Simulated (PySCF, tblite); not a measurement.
# C3H11GeNP−: geometry, infrared bands and NMR shifts

Wanted: the infrared bands and NMR shifts of C3H11GeNP− (`CCN(C)[P-][GeH3]`), by calculation.

Programs: tblite 0.8.0 and PySCF 2.14.0, with density-fitted response routines of our own. Each step states its level of theory. These are calculated values for one molecule in the gas phase, unless marked as measured. Atoms count from 0, in the outputs and in this text.

## Step 1: Starting geometry

17 atoms, charge -1, multiplicity 1; geometry from: force field or distance geometry start.

Bonds of the start (Å): C0–C1 1.52, C1–N2 1.44, N2–C3 1.46, N2–P4 1.73, P4–Ge5 2.21, C0–H6 1.10, C0–H7 1.13, C0–H8 1.11, C1–H9 1.11, C1–H10 1.10, C3–H11 1.11, C3–H12 1.11, C3–H13 1.12, Ge5–H14 1.57, Ge5–H15 1.52, Ge5–H16 1.54.

## Step 2: Relaxing the molecule with GFN2-xTB

The job: settings as JSON, then the geometry in Å.

```
{"job": {"kind": "relax", "xc": "GFN2-xTB", "basis": "xTB"}, "charge": -1, "multiplicity": 1}
C     -0.685100    -1.697200     0.312400
C     -0.916100    -0.297400    -0.226200
N     -0.682600     0.692100     0.797900
C     -1.251100     1.993400     0.475300
P      0.964900     0.904500     1.270600
Ge     2.437700    -0.326300     0.181100
H     -0.488900    -2.347400    -0.553500
H     -1.634500    -1.985200     0.843600
H      0.138700    -1.680800     1.055500
H     -0.312900    -0.121400    -1.136200
H     -1.972900    -0.219600    -0.531600
H     -1.446300     2.089000    -0.612500
H     -0.571300     2.768500     0.874400
H     -2.216000     2.093400     1.040400
H      3.855800     0.207300     0.589600
H      2.370400    -0.234100    -1.337100
H      2.403200    -1.826800     0.544200
```

Launch:

```bash
$ OMP_NUM_THREADS=1 python probes_run.py task.json out
```

One launch serves the whole session: the jobs run in the order shown.

What it wrote:

```text
step      E/eV     max force
  0    -532.49043    2.588
  1    -532.65468    1.593
  2    -532.79745    0.811
  3    -532.86278    0.781
  4    -532.90874    0.602
  5    -532.93428    0.478
  6    -532.95508    0.406
  7    -532.97214    0.499
  8    -532.98627    0.316
  9    -532.99457    0.263
 10    -533.00079    0.212
 11    -533.00859    0.323
 12    -533.01656    0.292
 13    -533.02337    0.187
 14    -533.02906    0.156
 15    -533.03488    0.207
 16    -533.04091    0.239
 17    -533.04556    0.175
 18    -533.04885    0.166
 19    -533.05242    0.162
 20    -533.05800    0.225
 21    -533.06661    0.257
 22    -533.07763    0.279
 23    -533.08972    0.317
 24    -533.10457    0.414
 25    -533.12075    0.396
 26    -533.13572    0.307
 27    -533.15083    0.286
 28    -533.16439    0.330
 29    -533.17262    0.455
 30    -533.18611    0.457
 31    -533.20142    0.289
 32    -533.22848    0.279
 33    -533.24567    0.298
 34    -533.26355    0.290
 35    -533.27443    0.223
 36    -533.28166    0.306
 37    -533.28761    0.251
 38    -533.29298    0.169
 39    -533.29913    0.180
 40    -533.30238    0.150
 41    -533.30827    0.179
 42    -533.31325    0.173
 43    -533.31807    0.182
 44    -533.32224    0.161
 45    -533.32630    0.193
 46    -533.32997    0.191
 47    -533.33322    0.159
 48    -533.33707    0.126
 49    -533.33923    0.121
 50    -533.34190    0.110
 51    -533.34378    0.093
 52    -533.34552    0.119
 53    -533.34721    0.120
 54    -533.34905    0.128
 55    -533.35073    0.121
 56    -533.35234    0.103
 57    -533.35431    0.098
 58    -533.35676    0.108
 59    -533.35912    0.112
 60    -533.36086    0.103
 61    -533.36234    0.117
 62    -533.36423    0.132
 63    -533.36669    0.134
 64    -533.36896    0.124
 65    -533.37056    0.109
 66    -533.37199    0.072
 67    -533.37294    0.064
 68    -533.37366    0.068
 69    -533.37415    0.053
 70    -533.37459    0.052
 71    -533.37509    0.049
 72    -533.37561    0.047
 73    -533.37602    0.039
 74    -533.37636    0.041
 75    -533.37669    0.044
 76    -533.37704    0.041
 77    -533.37734    0.036
 78    -533.37756    0.035
 79    -533.37779    0.042
 80    -533.37807    0.043
 81    -533.37844    0.049
 82    -533.37888    0.062
 83    -533.37942    0.061
 84    -533.38009    0.053
 85    -533.38070    0.045
 86    -533.38111    0.040
 87    -533.38139    0.041
 88    -533.38170    0.043
 89    -533.38209    0.049
 90    -533.38252    0.050
 91    -533.38290    0.042
 92    -533.38323    0.038
 93    -533.38360    0.048
 94    -533.38408    0.064
 95    -533.38458    0.062
 96    -533.38501    0.044
 97    -533.38541    0.045
 98    -533.38591    0.048
 99    -533.38651    0.046
100    -533.38703    0.044
101    -533.38727    0.044
102    -533.38758    0.039
103    -533.38777    0.032
104    -533.38791    0.025
105    -533.38801    0.027
106    -533.38810    0.021
107    -533.38816    0.018
108    -533.38822    0.019
109    -533.38828    0.021
110    -533.38836    0.027
111    -533.38848    0.027
112    -533.38864    0.036
113    -533.38884    0.037
114    -533.38913    0.053
115    -533.38953    0.065
116    -533.39001    0.054
117    -533.39043    0.033
118    -533.39069    0.029
119    -533.39089    0.045
120    -533.39113    0.051
121    -533.39142    0.041
122    -533.39170    0.038
123    -533.39193    0.036
124    -533.39208    0.043
125    -533.39232    0.023
126    -533.39247    0.016
127    -533.39255    0.016
128    -533.39262    0.020
129    -533.39269    0.020
130    -533.39277    0.021
131    -533.39284    0.017
132    -533.39290    0.013
133    -533.39294    0.012
134    -533.39298    0.010
135    -533.39300    0.010
136    -533.39302    0.011
137    -533.39303    0.011
138    -533.39306    0.014
139    -533.39308    0.011
140    -533.39310    0.009
```

Along the way: (not every step is listed)

```csv
step,energy from step 0 (eV),largest force (eV/Å)
0,0.0000,2.5881
1,-0.1643,1.5927
2,-0.3070,0.8113
3,-0.3724,0.7808
4,-0.4183,0.6024
5,-0.4438,0.4781
6,-0.4647,0.4060
7,-0.4817,0.4985
8,-0.4958,0.3165
20,-0.5676,0.2253
32,-0.7381,0.2794
44,-0.8318,0.1614
56,-0.8619,0.1026
68,-0.8832,0.0680
80,-0.8876,0.0425
92,-0.8928,0.0384
104,-0.8975,0.0247
116,-0.8996,0.0538
128,-0.9022,0.0197
135,-0.9026,0.0105
136,-0.9026,0.0107
137,-0.9026,0.0107
138,-0.9026,0.0136
139,-0.9027,0.0112
140,-0.9027,0.0090
```

Distances of close pairs at the start and the end, largest changes first:

```csv
bond,before (Å),after (Å),change (Å)
P4–Ge5,2.207,2.289,+0.082
Ge5–H15,1.522,1.571,+0.049
C0–H7,1.125,1.088,-0.038
Ge5–H14,1.569,1.538,-0.031
Ge5–H16,1.544,1.572,+0.028
C3–H13,1.123,1.099,-0.023
N2–P4,1.727,1.750,+0.023
C0–H8,1.110,1.087,-0.022
```

The end geometry stands in the next job.

## Step 3: Harmonic vibrations with GFN2-xTB

The job: settings as JSON, then the geometry in Å.

```
{"job": {"kind": "ir", "xc": "GFN2-xTB", "basis": "xTB"}, "charge": -1, "multiplicity": 1}
C     -1.168227    -1.889375     0.660197
C     -1.041954    -0.563406    -0.067946
N     -0.682059     0.509136     0.829516
C     -0.820649     1.789651     0.189490
P      0.785753     0.319032     1.763463
Ge     2.387731     0.277780     0.129108
H     -1.452123    -2.682140    -0.031472
H     -1.913948    -1.804873     1.447649
H     -0.210137    -2.122049     1.118888
H     -0.300979    -0.662235    -0.886925
H     -2.008564    -0.301586    -0.529665
H     -0.190306     1.883477    -0.711868
H     -0.523549     2.562279     0.895552
H     -1.867170     1.951026    -0.105555
H      3.808636     0.177107     0.709979
H      2.663763     1.441128    -0.890051
H      2.526785    -0.872924    -0.932422
```

What it wrote:

```text
mode    cm-1     km/mol
  1      36.7      0.31
  2      86.4      0.19
  3     114.8      0.76
  4     118.4      0.90
  5     191.6      1.20
  6     230.1      0.74
  7     237.0      2.41
  8     298.8     22.81
  9     312.8      4.04
 10     339.4     35.25
 11     372.9     46.05
 12     423.8     59.84
 13     452.8     29.57
 14     611.8     91.87
 15     831.8     43.40
 16     850.1   1254.30
 17     880.2    206.32
 18     897.2     63.92
 19     910.7    333.08
 20    1058.6     23.15
 21    1070.2      9.41
 22    1093.7      4.01
 23    1135.9     19.51
 24    1170.5     14.16
 25    1204.8     25.05
 26    1268.6      2.44
 27    1349.8     10.95
 28    1382.4     28.67
 29    1404.4     17.19
 30    1437.5    739.74
 31    1469.9      2.01
 32    1483.5     12.25
 33    1487.4    211.75
 34    1496.2      1.17
 35    1500.5    129.90
 36    1509.1    738.63
 37    1708.9    928.50
 38    2736.0     92.61
 39    2791.4    109.42
 40    2830.8    106.51
 41    2863.5    214.66
 42    2991.0     86.07
 43    3013.9     37.78
 44    3019.4     21.85
 45    3024.8     36.32
```

The strongest bands and the atoms that carry them (share of the mass-weighted mode):

```csv
cm⁻¹,km/mol,atoms
850,1254.3,"H14 41 %, H15 31 %, H16 18 %"
880,206.3,"H14 50 %, H16 29 %, H15 19 %"
911,333.1,"H16 28 %, H15 27 %, H6 11 %, N2 10 %"
1438,739.7,"H16 46 %, H15 43 %"
1487,211.8,"H9 24 %, H10 24 %, H15 12 %"
1509,738.6,"H15 34 %, H16 33 %, H11 15 %"
1709,928.5,H14 92 %
2864,214.7,H13 85 %
```

## Step 4: Nuclear shieldings: PBE0/pcSseg-1

The job, as its differences from that of step 3:

```diff
@@ -1,2 +1,2 @@
-{"job": {"kind": "ir", "xc": "GFN2-xTB", "basis": "xTB"}, "charge": -1, "multiplicity": 1}
+{"job": {"kind": "nmr", "xc": "PBE0", "basis": "pcSseg-1"}, "charge": -1, "multiplicity": 1}
 C     -1.168227    -1.889375     0.660197
```

Method: GIAO PBE0/pcSseg-1 NMR shielding, non-relativistic, gas phase.

What it wrote:

```text
coarse grid: 61680 points
cycle   1  E = -2593.0929236766  dE = -3.060e-01  |g| = 9.138e-01  |ddm| = 3.757e+00
cycle   2  E = -2593.0201378977  dE =  7.279e-02  |g| = 1.005e+00  |ddm| = 2.101e+00
cycle   3  E = -2593.1783016706  dE = -1.582e-01  |g| = 2.156e-01  |ddm| = 1.572e+00
cycle   4  E = -2593.1901729538  dE = -1.187e-02  |g| = 6.904e-02  |ddm| = 3.837e-01
cycle   5  E = -2593.1910844694  dE = -9.115e-04  |g| = 1.635e-02  |ddm| = 7.372e-02
cycle   6  E = -2593.1911550312  dE = -7.056e-05  |g| = 3.967e-03  |ddm| = 3.179e-02
cycle   7  E = -2593.1911598392  dE = -4.808e-06  |g| = 9.790e-04  |ddm| = 7.530e-03
final grid: 128672 points
cycle   8  E = -2593.1911108485  dE =  4.721e-08  |g| = 1.245e-03  |ddm| = 3.612e-03
cycle   9  E = -2593.1911103645  dE =  4.840e-07  |g| = 1.863e-03  |ddm| = 3.827e-03
cycle  10  E = -2593.1911112709  dE = -9.063e-07  |g| = 2.606e-04  |ddm| = 2.366e-03
cycle  11  E = -2593.1911112848  dE = -1.389e-08  |g| = 2.095e-05  |ddm| = 2.504e-04
cycle  12  E = -2593.1911112849  dE = -1.069e-10  |g| = 5.326e-06  |ddm| = 3.661e-05
converged SCF energy = -2593.1911112849

GIAO shielding tensors (ppm)
atom      isotropic    diamagn.    paramagn.     s11        s22        s33       span
  0 C      167.370     246.216     -78.846    153.234    164.709    184.166     30.933
  1 C      130.081     245.562    -115.481    106.540    116.282    167.421     60.881
  2 N      238.846     324.706     -85.860    203.773    223.327    289.438     85.665
  3 C      129.493     245.703    -116.210     86.890    116.586    185.003     98.112
  4 P      335.467     966.784    -631.316    111.437    233.274    661.692    550.255
  5 Ge    1690.060    2756.444   -1066.384   1512.883   1743.781   1813.516    300.632
  6 H       31.288      29.464       1.824     27.299     28.395     38.170     10.871
  7 H       31.248      29.609       1.639     27.060     28.684     37.999     10.939
  8 H       28.230      29.412      -1.182     22.908     29.315     32.467      9.559
  9 H       29.933      32.055      -2.122     26.394     30.178     33.227      6.834
 10 H       29.319      31.934      -2.616     24.029     28.263     35.665     11.636
 11 H       29.255      31.084      -1.830     24.763     28.908     34.093      9.331
 12 H       28.498      30.475      -1.977     24.164     26.757     34.573     10.409
 13 H       29.099      30.556      -1.457     23.732     26.204     37.360     13.628
 14 H       29.260      30.220      -0.960     23.040     24.183     40.556     17.516
 15 H       27.182      29.793      -2.611     20.540     22.166     38.839     18.299
 16 H       27.236      29.997      -2.761     20.516     22.787     38.406     17.891
```

Wall time 53 s (1 thread of Arm Neoverse N1, shared host); peak memory 0.85 GiB.

The references, computed at this level on geometries of the same kind, shield at (ppm): ¹H TMS 31.72, ¹³C TMS 186.9, ¹⁵N NH3 267.7, ³¹P H3PO4 318.4, ⁷³Ge GeMe4 1331. Their shielding less the atom's gives the shift. The references are single molecules in the gas phase, so shifts against H2O, NH3, PH3, H3PO4 or CFCl3 are not on the usual liquid scales and can be off by tens of ppm. Atoms listed in one row are averaged.

```csv
atoms,environment,σ (ppm),δ (ppm)
C3,methyl carbon bonded to N,129.5,57.4
C1,sp3 CH2 bonded to N,130.1,56.8
C0,methyl carbon,167.4,19.6
"H14, H15, H16",hydrogen on a germanium bonded to P,27.89,3.82
"H11, H12, H13",hydrogen on a methyl carbon bonded to N,28.95,2.77
"H9, H10",hydrogen on an sp3 CH2 bonded to N,29.63,2.09
"H6, H7, H8",hydrogen on a methyl carbon,30.26,1.46
N2,"nitrogen bonded to 2 C, P",238.8,28.9
P4,"phosphorus bonded to Ge, N",335.5,-17.1
Ge5,"germanium bonded to P, 3 H",1690,-359
```

Charges from the same density, by scheme (e):

```csv
atoms,Mulliken,IAO,Hirshfeld,ESP fit
C0,-0.24,-0.42,-0.14,-0.22
C1,-0.05,-0.13,-0.04,0.09
N2,-0.69,-0.41,-0.15,0.02
C3,-0.04,-0.29,-0.10,-0.50
P4,-0.20,-0.34,-0.30,-0.66
Ge5,-0.06,0.13,0.07,0.26
```

Mayer bond orders: C0–C1 1.07, C1–N2 0.96, N2–C3 0.98, N2–P4 0.88, P4–Ge5 1.12.

## Step 5: Summary of results

| quantity | value |
| --- | --- |
| strongest single infrared mode (GFN2-xTB) | 850 cm⁻¹, 1254 km/mol |
| zero-point energy (GFN2-xTB) | 79.6 kcal/mol |
| ¹³C shifts against TMS (PBE0/pcSseg-1) | 57.4, 56.8, 19.6 ppm |
| ¹H shifts against TMS (PBE0/pcSseg-1, means over atoms taken as alike) | 3.82, 2.77, 2.09, 1.46 ppm |
| ¹⁵N shifts against NH3 (PBE0/pcSseg-1) | 28.9 ppm |
| ³¹P shifts against H3PO4 (PBE0/pcSseg-1) | -17.1 ppm |
| ⁷³Ge shifts against GeMe4 (PBE0/pcSseg-1) | -359 ppm |

What this shows: Over 140 steps the energy fell by 0.903 eV; of the close pairs, P4–Ge5 changed most, 2.207 to 2.289 Å. All 45 modes are real, so the xTB geometry is a minimum. The strongest single mode, at 850 cm⁻¹, moves mainly H14 and H15. GFN2-xTB is a fitted tight-binding method: band positions and strengths are rough. Its intensities can rank the bands wrongly. The most deshielded carbon is C3 (methyl carbon bonded to N), at 57.4 ppm: pulled downfield by the heteroatom. At PBE0/pcSseg-1: The widest tensor belongs to P4: span 550 ppm, with a paramagnetic part of -631 ppm. Spin-orbit coupling is left out, which matters for shieldings and couplings at and beside the heavy atoms. At PBE0/pcSseg-1 the HOMO lies above zero (+0.04 eV), as often for anions in the gas phase: self-interaction error lifts it, or the electron is held by the finite basis alone; counter-ions and solvent are missing.
